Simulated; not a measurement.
# SnO (wurtzite type): Wannier functions and tight-binding models

Aim: build maximally localised Wannier functions for SnO (wurtzite type) from several sets of trial orbitals, and check spreads and centres, and how well the models interpolate the bands. The runs, in order: PBE, anion s p, 6×6×2; PBE, anion s p, 12×12×4; PBE, anion p, 6×6×2; r2SCAN, anion s p, 6×6×2; r2SCAN, anion p, 6×6×2; HSE06, anion s p, 6×6×2; HSE06, cation s and anion p, disentangled, 6×6×2 (level, trial orbitals, Wannier mesh).

Computed with an electronic-structure code (plane waves, PAW, unless a step's input says otherwise).

2 further runs of the same task are left out: 2 that didn't finish. Runs told in other sessions of the task aren't counted.

### 1 Starting point

Symmetry: P6_3mc, No. 186, hexagonal system. Conventional cell: a = 3.298 Å, b = 3.298 Å, c = 9.216 Å, α = 90.00°, β = 90.00°, γ = 120.00°. Sn (site symmetry 3m) has 3 O at 2.16 Å in its first shell of neighbours. O (site symmetry 3m) has 3 Sn at 2.16 Å in its first shell of neighbours.

Coordinates:

```
Sn O
1.0
     3.29816    0.00000    0.00000
    -1.64908    2.85629    0.00000
     0.00000    0.00000    9.21637
Sn O
2 2
Direct
  0.33333 0.66667 0.99336
  0.66667 0.33333 0.49336
  0.33333 0.66667 0.38164
  0.66667 0.33333 0.88164
```

The cell was relaxed beforehand with r2SCAN; those runs aren't shown. No run includes spin-orbit coupling, which matters for Sn.

### 2 PBE, anion s p, 6×6×2

The input, input.yaml:

```yaml
crystal:
  lattice:
    - [3.2981563157, 0.0, 0.0]
    - [-1.6490781578, 2.856287155, 0.0]
    - [0.0, 0.0, 9.2163706585]
  atoms:
    - { symbol: Sn, position: [0.3333333333, 0.6666666667, -0.0066374709] }
    - { symbol: Sn, position: [0.6666666667, 0.3333333333, 0.4933625291] }
    - { symbol: O, position: [0.3333333333, 0.6666666667, 0.3816374709] }
    - { symbol: O, position: [0.6666666667, 0.3333333333, 0.8816374709] }
kpoints:
  mp_grid: { grid: [9, 9, 2] }
  band_path:
    path:
      - [[0.0, 0.0, 0.0], [0.5, 1.085722710158e-18, -6.980977335087e-19], [0.3333333333333, 0.3333333333333, 1.224423747608e-20], [0.0, 0.0, 0.0], [1.406710000348e-36, -9.001343608197e-36, 0.5], [0.5, 1.154687108409e-18, 0.5], [0.3333333333333, 0.3333333333333, 0.5], [1.406710000348e-36, -9.001343608197e-36, 0.5]]
      - [[0.5, 1.154687108409e-18, 0.5], [0.5, 1.085722710158e-18, -6.980977335087e-19]]
      - [[0.3333333333333, 0.3333333333333, 0.5], [0.3333333333333, 0.3333333333333, 1.224423747608e-20]]
    npoints: 10
hamiltonian:
  xc: pbe
scf:
  occupations: { method: fixed }
  n_extra_bands: 6
output:
  forces: false
  stress: false
  eigenvalues: true
  wannier:
    kmesh: [6, 6, 2]
    projections: [{ species: O, l: s, shell: 2 }, { species: O, l: p, shell: 2 }]
    minimise: true
    write_hr: true
    conv_tol: 1.0e-08
    max_iter: 3000
  write_density: true
  write_potential: true
  elf: true
  volumetric_format: npy
```

Launch:

```bash
dft run input.yaml --threads 4 --pin off --max-ram 3686MiB --backend cpu --events-out ev --progress --plain --runs-dir out
```

The log of the run:

```text
Warning: RAYON_NUM_THREADS=4 ignored (pool sized by the plan → 4); use --threads N
scf.n_extra_bands = 6 over 20 filled bands (N_el = 40.0): the run solves 26 bands
Engine: dft, x86_64-unknown-linux-gnu
Pseudopotentials: kind: paw
Pseudopotential: Sn, paw, valence charge 14, recommended cutoff 420 eV (normal), Sn.paw
Pseudopotential: O, paw, valence charge 6, recommended cutoff 420 eV (normal), O.paw
Functional definition: PBE
  parameter kappa = 0.804
  parameter beta = 0.06672455060314922
  exchange = pbe_x(kappa = kappa, mu = beta*pi^2/3)
  correlation = pbe_c(beta = beta)
Crystal: 4 atoms, lattice volume = 86.823 Å³
Basis set: ecut = 420 eV, 1735 PW (Γ)
Bands: 26, of which v1, the nominal top of the filled ones, is band 20 counted from 1 (19 counted from 0)
Symmetry: 12 space group operations
Space group: P63mc (ITA 186), of the structure as read, at distance tolerance 4.4e-5 Å
k-points: 24 of 162
Non-local potential: Sn, projectors of the file, l = 0: 2, l = 1: 2, l = 2: 2, l = 3: 2
Non-local potential: O, projectors of the file, l = 0: 2, l = 1: 2, l = 2: 1
PAW form: soft (Blöchl's): semilocal exchange-correlation on the pseudo side does not see the compensation charge
PAW one-centre angular grid: Sn, 590 points (default); XC on 64 Gauss nodes
PAW one-centre angular grid: O, 110 points (default); XC on 64 Gauss nodes
Initial density: superposition of atomic densities (neutral atoms: chi_scale 0, normalization atom), corrected by the library's trained network
Initial wavefunctions: pseudopotential atomic-orbital guess
Functional: x = pbe(κ = 0.804, μ = 0.2195149727645171), c = pbe(β = 0.06672455060314922)
SCF iter   1: F=—  HF=-13182.114095 eV  |F-HF|=—  |Δ(HF+E_count)|=         —  Δρ=3.46e-3  dr2=8.65e-3  ethr=1.77e-3  ⟨swp⟩=4.9  Hψ=2496  notcnv=0  defer=96
preconditioner: auto → Resta (q_TF=auto, 2.398 Å⁻¹)  ε∞=2.8  [insulator: Δε(μ)=1.438 eV  Ē_g=18.717 eV  n_scr=24 (ndim 8)  ℏωp=25.2 eV  f_vac=0.155  ε∞_Penn≈2.8]
SCF iter   2: F=—  HF=-13182.114353 eV  |F-HF|=—  |Δ(HF+E_count)|=   2.58e-4  Δρ=1.97e-3  dr2=2.13e-3  ethr=2.16e-5  ⟨swp⟩=2.9  Hψ=1348  notcnv=0  defer=96
SCF iter   3: F=—  HF=-13182.115387 eV  |F-HF|=—  |Δ(HF+E_count)|=   1.03e-3  Δρ=3.94e-4  dr2=1.59e-4  ethr=5.32e-6  ⟨swp⟩=2.0  Hψ=819  notcnv=0  defer=96
SCF iter   4: F=—  HF=-13182.115478 eV  |F-HF|=—  |Δ(HF+E_count)|=   9.12e-5  Δρ=3.24e-4  dr2=9.41e-5  ethr=3.98e-7  ⟨swp⟩=2.9  Hψ=1129  notcnv=0  defer=96
SCF iter   5: F=—  HF=-13182.115471 eV  |F-HF|=—  |Δ(HF+E_count)|=   7.33e-6  Δρ=9.74e-5  dr2=6.15e-6  ethr=2.35e-7  ⟨swp⟩=2.0  Hψ=777  notcnv=0  defer=60
SCF iter   6: F=—  HF=-13182.115477 eV  |F-HF|=—  |Δ(HF+E_count)|=   6.43e-6  Δρ=1.56e-5  dr2=2.88e-7  ethr=1.54e-8  ⟨swp⟩=2.0  Hψ=771  notcnv=0  defer=61
SCF iter   7: F=-13182.115478 eV  HF=-13182.115478 eV  |F-HF|=4.25e-8  |Δ(HF+E_count)|=   6.12e-7  Δρ=3.83e-6  dr2=1.59e-8  ethr=2.50e-10  ⟨swp⟩=8.5  Hψ=2609  notcnv=0
SCF 1 converged in 7 iterations: F = -13182.115478 eV  dr2 = 1.59e-8
NSCF: frozen V_eff on 93 k-points
NSCF: frozen V_eff on 17 k-points
the Wannier pass solved 17 of the 72 points of its mesh, and has the states at the others by symmetry: states obtained by the crystal's operations at points that were solved too leave a residual of 2.23e-13 eV (read by the count's bands and the next), within 6.67e-6 eV
SCF converged after 7 iterations
Free energy (F): -13182.115478 eV
Harris-Foulkes:  -13182.115478 eV  (|F-HF|=4.25e-8)
Internal energy: -13182.115478 eV  (E = F + TS)
E sigma→0 (E₀):  -13182.115478 eV
Fermi energy:    6.183031 eV
--- Per-component energies (eV) ---
  E_band       = -299.535892
  E_kinetic    = 722.092960
  E_local      = -3381.363536  (includes V_loc(G=0)·N_el)
  E_nonlocal   = 31.965695
  E_hartree    = 1743.884388
  E_xc         = -912.516146
  E_vxc        = -379.794081  (∫ρ·V_xc dr)
  E_paw        = -8587.705108  (= ΣΔE_a)
  E_vpaw       = -780.209487  (= ΣTr[D̂ρ^β])
  E_aug_tail   = 0.004789  (compensation charges beyond the density's cutoff)
  E_ewald      = -2798.478520
  E_smearing   = -0.000000  (= −TS)
  E_closure    = -0.000000  (closes the sum)
  Σ components = -13182.115478   (vs F -13182.115478, Δ=0.00e0)
--- Band table (eV; the first three rows and the last of 24) ---
  k-point 0: bands = ["-14.7218", "-14.7218", "-14.7217", "-14.7217", "-14.7058", "-14.7024", "-14.5261", "-14.5261", "-14.5257", "-14.5257", "-12.3305", "-12.2958", "-0.9390", "-0.4766", "3.5345", "3.5345", "3.5491", "3.5491", "4.0429", "5.1682", "7.6043", "8.8971", "13.7759", "14.8375", "14.8375", "14.9214"]
  k-point 1: bands = ["-14.7218", "-14.7218", "-14.7218", "-14.7218", "-14.7041", "-14.7041", "-14.5259", "-14.5259", "-14.5259", "-14.5259", "-12.3131", "-12.3131", "-0.7220", "-0.7220", "3.5423", "3.5423", "3.5423", "3.5423", "4.5600", "4.5600", "8.2671", "8.2671", "14.8785", "14.8785", "14.8785", "14.8785"]
  k-point 2: bands = ["-14.7937", "-14.7914", "-14.6997", "-14.6996", "-14.6589", "-14.6579", "-14.5482", "-14.5472", "-14.5292", "-14.5287", "-12.1937", "-12.1608", "-0.8432", "-0.4362", "2.9972", "3.1286", "3.4354", "3.4529", "4.2619", "5.3985", "8.0762", "9.3741", "13.3762", "13.4916", "13.9566", "14.6734"]
  k-point 23: bands = ["-15.0864", "-15.0864", "-14.6187", "-14.6187", "-14.5941", "-14.5941", "-14.5826", "-14.5826", "-14.4963", "-14.4963", "-10.9378", "-10.9378", "-0.5747", "-0.5747", "1.1235", "1.1235", "2.9038", "2.9038", "6.1515", "6.1515", "8.5829", "8.5829", "10.1720", "10.1720", "12.8660", "12.8660"]
Wannier search: line search 1 of at most 3000: gauge-dependent spread (as the search counts it) 4.2819248 Å², largest recent change 9.1e-1 Å² and fall left 1.7e-2 Å² against conv_tol 1.0e-8 Å², 0 stops escaped
```

Wall time 1.3 s (4 threads of AMD EPYC 9R45 (Zen 5), shared host); peak memory 0.46 GiB.

wannier.win names the bands that the functions span: 11-12, 15-20 (counted from 1; 20 are filled).

The head of wannier.spreads.toml:

```toml
omega_i_ang2 = 17.046795396639368
omega_d_ang2 = 0.5405536884155995
omega_od_ang2 = 1.657854874833298
omega_total_ang2 = 19.245203959888265
least_projectability = 0.20487723640744582
b_vectors_match_mmn = true
n_iter = 27
converged = true
rejected_fitted_steps = 1
```

The functions (centres in Å, on-site energies from the top of the filled bands):

| n | x | y | z | spread (Å²) | on-site (eV) | nearest atoms | distance (Å) |
| --- | --- | --- | --- | --- | --- | --- | --- |
| 1 | 0.000 | 1.904 | 3.343 | 1.626 | -10.344 | O3 | 0.17 |
| 2 | 1.649 | 0.952 | 7.951 | 1.626 | -10.344 | O4 | 0.17 |
| 3 | 0.617 | 1.548 | 4.050 | 2.665 | -5.121 | O3 | 0.89 |
| 4 | -0.617 | 1.548 | 4.050 | 2.665 | -5.121 | O3 | 0.89 |
| 5 | 0.000 | 2.617 | 4.050 | 2.665 | -5.121 | O3 | 0.89 |
| 6 | 1.032 | 1.309 | 8.658 | 2.665 | -5.121 | O4 | 0.89 |
| 7 | 2.267 | 1.309 | 8.658 | 2.665 | -5.121 | O4 | 0.89 |
| 8 | 1.649 | 0.239 | 8.658 | 2.665 | -5.121 | O4 | 0.89 |

The largest hoppings ⟨m, 0|H|n, R⟩, one of each Hermitian pair (signs follow the phases of the functions):

| m | n | R | distance (Å) | t (eV) |
| --- | --- | --- | --- | --- |
| 1 | 3 | 0 0 0 | 1.00 | -4.291 |
| 2 | 8 | 0 0 0 | 1.00 | 4.291 |
| 2 | 6 | 0 0 0 | 1.00 | -4.291 |
| 2 | 7 | 0 0 0 | 1.00 | -4.291 |
| 1 | 5 | 0 0 0 | 1.00 | -4.291 |
| 1 | 4 | 0 0 0 | 1.00 | 4.291 |
| 3 | 5 | 0 0 0 | 1.24 | -2.404 |
| 3 | 4 | 0 0 0 | 1.24 | 2.404 |

Interpolated bands at the corners of the path, eV from the top of the filled bands:

| point | e1 | e2 | e3 | e4 | e5 | e6 | e7 | e8 |
| --- | --- | --- | --- | --- | --- | --- | --- | --- |
| Γ | -18.54 | -18.51 | -2.68 | -2.68 | -2.66 | -2.66 | -2.17 | -1.04 |
| M | -17.33 | -17.32 | -3.96 | -3.67 | -3.49 | -3.45 | -0.80 | -0.27 |
| K | -17.15 | -17.15 | -5.14 | -5.04 | -3.32 | -3.32 | -0.03 | -0.03 |
| Γ | -18.54 | -18.51 | -2.68 | -2.68 | -2.66 | -2.66 | -2.17 | -1.04 |
| A | -18.52 | -18.52 | -2.67 | -2.67 | -2.67 | -2.67 | -1.65 | -1.65 |
| L | -17.32 | -17.32 | -3.81 | -3.81 | -3.47 | -3.47 | -0.59 | -0.59 |
| H | -17.15 | -17.15 | -5.09 | -5.09 | -3.31 | -3.31 | -0.06 | -0.06 |
| A | -18.52 | -18.52 | -2.67 | -2.67 | -2.67 | -2.67 | -1.65 | -1.65 |
| L | -17.32 | -17.32 | -3.81 | -3.81 | -3.47 | -3.47 | -0.59 | -0.59 |
| M | -17.33 | -17.32 | -3.96 | -3.67 | -3.49 | -3.45 | -0.80 | -0.27 |
| H | -17.15 | -17.15 | -5.09 | -5.09 | -3.31 | -3.31 | -0.06 | -0.06 |
| K | -17.15 | -17.15 | -5.14 | -5.04 | -3.32 | -3.32 | -0.03 | -0.03 |

Along the path each interpolated band stays within 0.00, 0.00, 0.03, 0.03, 0.02, 0.02, 0.05, 0.06 eV of the nearest computed level, from the lowest band up.

The least projectability is 0.20: some state is hardly reached by the trial orbitals.

Density in a lattice plane of the grid's cell (edges 3.30 and 9.22 Å, at 0.333 of the third edge), which holds Sn and O.

Ten even steps from '0' (0.01 e/Å³) to '9' (13.24 e/Å³):
```
00000110
00001430
00001430
00000000
00000000
00000000
00000000
00000000
00001320
00003971
00001540
00000000
00000000
00000000
00000000
00000000
00000000
00000000
00000000
00000000
```
Columns run along the first of these edges and rows up along the second, over one cell in 8 and 20 even steps from the bottom left corner. Atoms in the plane (fractional): Sn at (0.67, 0.49), O at (0.67, 0.88).

ELF in the same plane.

Ten even steps from '0' (0.00) to '9' (0.83):
```
22237995
31159679
40169899
20048997
00002331
00000000
41157777
62366556
42343124
32231002
23322002
36532332
46631111
24420000
00000000
00000000
45531001
67752003
45542112
34322332
```
Columns run along the first of these edges and rows up along the second, over one cell in 8 and 20 even steps from the bottom left corner. Atoms in the plane (fractional): Sn at (0.67, 0.49), O at (0.67, 0.88).

Both are smooth fields of the valence electrons: close to the nuclei they are not physical.

Maxima of ELF outside the ion cores: 0.87 beside O, off the lines to its neighbours, 0.6 Å from O; 0.80 in the shell around O, 0.6 Å from O; 0.71 beside Sn, off the lines to its neighbours, 1.5 Å from Sn.

### 3 PBE, anion s p, 12×12×4

Changes to input.yaml since step 2:

```diff
@@ -28,3 +28,3 @@
   wannier:
-    kmesh: [6, 6, 2]
+    kmesh: [12, 12, 4]
     projections: [{ species: O, l: s, shell: 2 }, { species: O, l: p, shell: 2 }]
@@ -34,5 +34 @@
     max_iter: 3000
-  write_density: true
-  write_potential: true
-  elf: true
-  volumetric_format: npy
```

Launch:

```bash
dft run input.yaml --threads 4 --pin off --max-ram 3686MiB --backend cpu --events-out ev --progress --plain --runs-dir out
```

The log of the run:

```text
Warning: RAYON_NUM_THREADS=4 ignored (pool sized by the plan → 4); use --threads N
scf.n_extra_bands = 6 over 20 filled bands (N_el = 40.0): the run solves 26 bands
[... 9 set-up lines as earlier in the session ...]
Crystal: 4 atoms, lattice volume = 86.823 Å³
Basis set: ecut = 420 eV, 1735 PW (Γ)
Bands: 26, of which v1, the nominal top of the filled ones, is band 20 counted from 1 (19 counted from 0)
[... 2 set-up lines as earlier in the session ...]
k-points: 24 of 162
[... 8 set-up lines as earlier in the session ...]
SCF iter   1: F=—  HF=-13182.114095 eV  |F-HF|=—  |Δ(HF+E_count)|=         —  Δρ=3.46e-3  dr2=8.65e-3  ethr=1.77e-3  ⟨swp⟩=4.9  Hψ=2496  notcnv=0  defer=96
preconditioner: auto → Resta (q_TF=auto, 2.398 Å⁻¹)  ε∞=2.8  [insulator: Δε(μ)=1.438 eV  Ē_g=18.717 eV  n_scr=24 (ndim 8)  ℏωp=25.2 eV  f_vac=0.155  ε∞_Penn≈2.8]
SCF iter   2: F=—  HF=-13182.114353 eV  |F-HF|=—  |Δ(HF+E_count)|=   2.58e-4  Δρ=1.97e-3  dr2=2.13e-3  ethr=2.16e-5  ⟨swp⟩=2.9  Hψ=1348  notcnv=0  defer=96
SCF iter   3: F=—  HF=-13182.115387 eV  |F-HF|=—  |Δ(HF+E_count)|=   1.03e-3  Δρ=3.94e-4  dr2=1.59e-4  ethr=5.32e-6  ⟨swp⟩=2.0  Hψ=819  notcnv=0  defer=96
SCF iter   4: F=—  HF=-13182.115478 eV  |F-HF|=—  |Δ(HF+E_count)|=   9.12e-5  Δρ=3.24e-4  dr2=9.41e-5  ethr=3.98e-7  ⟨swp⟩=2.9  Hψ=1129  notcnv=0  defer=96
SCF iter   5: F=—  HF=-13182.115471 eV  |F-HF|=—  |Δ(HF+E_count)|=   7.33e-6  Δρ=9.74e-5  dr2=6.15e-6  ethr=2.35e-7  ⟨swp⟩=2.0  Hψ=777  notcnv=0  defer=60
SCF iter   6: F=—  HF=-13182.115477 eV  |F-HF|=—  |Δ(HF+E_count)|=   6.43e-6  Δρ=1.56e-5  dr2=2.88e-7  ethr=1.54e-8  ⟨swp⟩=2.0  Hψ=771  notcnv=0  defer=61
SCF iter   7: F=-13182.115478 eV  HF=-13182.115478 eV  |F-HF|=4.25e-8  |Δ(HF+E_count)|=   6.12e-7  Δρ=3.83e-6  dr2=1.59e-8  ethr=2.50e-10  ⟨swp⟩=8.5  Hψ=2609  notcnv=0
SCF 1 converged in 7 iterations: F = -13182.115478 eV  dr2 = 1.59e-8
NSCF: frozen V_eff on 93 k-points
NSCF: frozen V_eff on 60 k-points
the Wannier pass solved 60 of the 576 points of its mesh, and has the states at the others by symmetry: states obtained by the crystal's operations at points that were solved too leave a residual of 1.89e-13 eV (read by the count's bands and the next), within 4.76e-6 eV
SCF converged after 7 iterations
Free energy (F): -13182.115478 eV
Harris-Foulkes:  -13182.115478 eV  (|F-HF|=4.25e-8)
Internal energy: -13182.115478 eV  (E = F + TS)
E sigma→0 (E₀):  -13182.115478 eV
Fermi energy:    6.183031 eV
--- Per-component energies (eV) ---
  E_band       = -299.535892
  E_kinetic    = 722.092960
  E_local      = -3381.363536  (includes V_loc(G=0)·N_el)
  E_nonlocal   = 31.965695
  E_hartree    = 1743.884388
  E_xc         = -912.516146
  E_vxc        = -379.794081  (∫ρ·V_xc dr)
  E_paw        = -8587.705108  (= ΣΔE_a)
  E_vpaw       = -780.209487  (= ΣTr[D̂ρ^β])
  E_aug_tail   = 0.004789  (compensation charges beyond the density's cutoff)
  E_ewald      = -2798.478520
  E_smearing   = -0.000000  (= −TS)
  E_closure    = -0.000000  (closes the sum)
  Σ components = -13182.115478   (vs F -13182.115478, Δ=0.00e0)
--- Band table (eV; the first three rows and the last of 24) ---
  k-point 0: bands = ["-14.7218", "-14.7218", "-14.7217", "-14.7217", "-14.7058", "-14.7024", "-14.5261", "-14.5261", "-14.5257", "-14.5257", "-12.3305", "-12.2958", "-0.9390", "-0.4766", "3.5345", "3.5345", "3.5491", "3.5491", "4.0429", "5.1682", "7.6043", "8.8971", "13.7759", "14.8375", "14.8375", "14.9214"]
  k-point 1: bands = ["-14.7218", "-14.7218", "-14.7218", "-14.7218", "-14.7041", "-14.7041", "-14.5259", "-14.5259", "-14.5259", "-14.5259", "-12.3131", "-12.3131", "-0.7220", "-0.7220", "3.5423", "3.5423", "3.5423", "3.5423", "4.5600", "4.5600", "8.2671", "8.2671", "14.8785", "14.8785", "14.8785", "14.8785"]
  k-point 2: bands = ["-14.7937", "-14.7914", "-14.6997", "-14.6996", "-14.6589", "-14.6579", "-14.5482", "-14.5472", "-14.5292", "-14.5287", "-12.1937", "-12.1608", "-0.8432", "-0.4362", "2.9972", "3.1286", "3.4354", "3.4529", "4.2619", "5.3985", "8.0762", "9.3741", "13.3762", "13.4916", "13.9566", "14.6734"]
  k-point 23: bands = ["-15.0864", "-15.0864", "-14.6187", "-14.6187", "-14.5941", "-14.5941", "-14.5826", "-14.5826", "-14.4963", "-14.4963", "-10.9378", "-10.9378", "-0.5747", "-0.5747", "1.1235", "1.1235", "2.9038", "2.9038", "6.1515", "6.1515", "8.5829", "8.5829", "10.1720", "10.1720", "12.8660", "12.8660"]
Wannier search: line search 1 of at most 3000: gauge-dependent spread (as the search counts it) 4.6599964 Å², largest recent change 1.4e0 Å² and fall left 7.1e-3 Å² against conv_tol 1.0e-8 Å², 0 stops escaped
```

Wall time 2.3 s (4 threads of AMD EPYC 9R45 (Zen 5), shared host); peak memory 0.73 GiB.

wannier.win names the bands that the functions span: 11-12, 15-20 (counted from 1; 20 are filled).

The head of wannier.spreads.toml:

```toml
omega_i_ang2 = 18.663291972008892
omega_d_ang2 = 0.5477262094160044
omega_od_ang2 = 1.6455137731342053
omega_total_ang2 = 20.856531954559102
least_projectability = 0.20487723640474154
b_vectors_match_mmn = true
n_iter = 27
converged = true
rejected_fitted_steps = 0
```

The functions (centres in Å, on-site energies from the top of the filled bands):

| n | x | y | z | spread (Å²) | on-site (eV) | nearest atoms | distance (Å) |
| --- | --- | --- | --- | --- | --- | --- | --- |
| 1 | 0.000 | 1.904 | 3.348 | 1.717 | -10.706 | O3 | 0.17 |
| 2 | 1.649 | 0.952 | 7.956 | 1.717 | -10.706 | O4 | 0.17 |
| 3 | 0.640 | 1.535 | 4.055 | 2.904 | -5.000 | O3 | 0.91 |
| 4 | -0.640 | 1.535 | 4.055 | 2.904 | -5.000 | O3 | 0.91 |
| 5 | 0.000 | 2.643 | 4.055 | 2.904 | -5.000 | O3 | 0.91 |
| 6 | 1.009 | 1.321 | 8.663 | 2.904 | -5.000 | O4 | 0.91 |
| 7 | 2.289 | 1.321 | 8.663 | 2.904 | -5.000 | O4 | 0.91 |
| 8 | 1.649 | 0.213 | 8.663 | 2.904 | -5.000 | O4 | 0.91 |

Along the path each interpolated band stays within 0.00, 0.00, 0.00, 0.00, 0.00, 0.00, 0.00, 0.00 eV of the nearest computed level, from the lowest band up.

The least projectability is 0.20: some state is hardly reached by the trial orbitals.

(Part 1 of 4 ends here.)
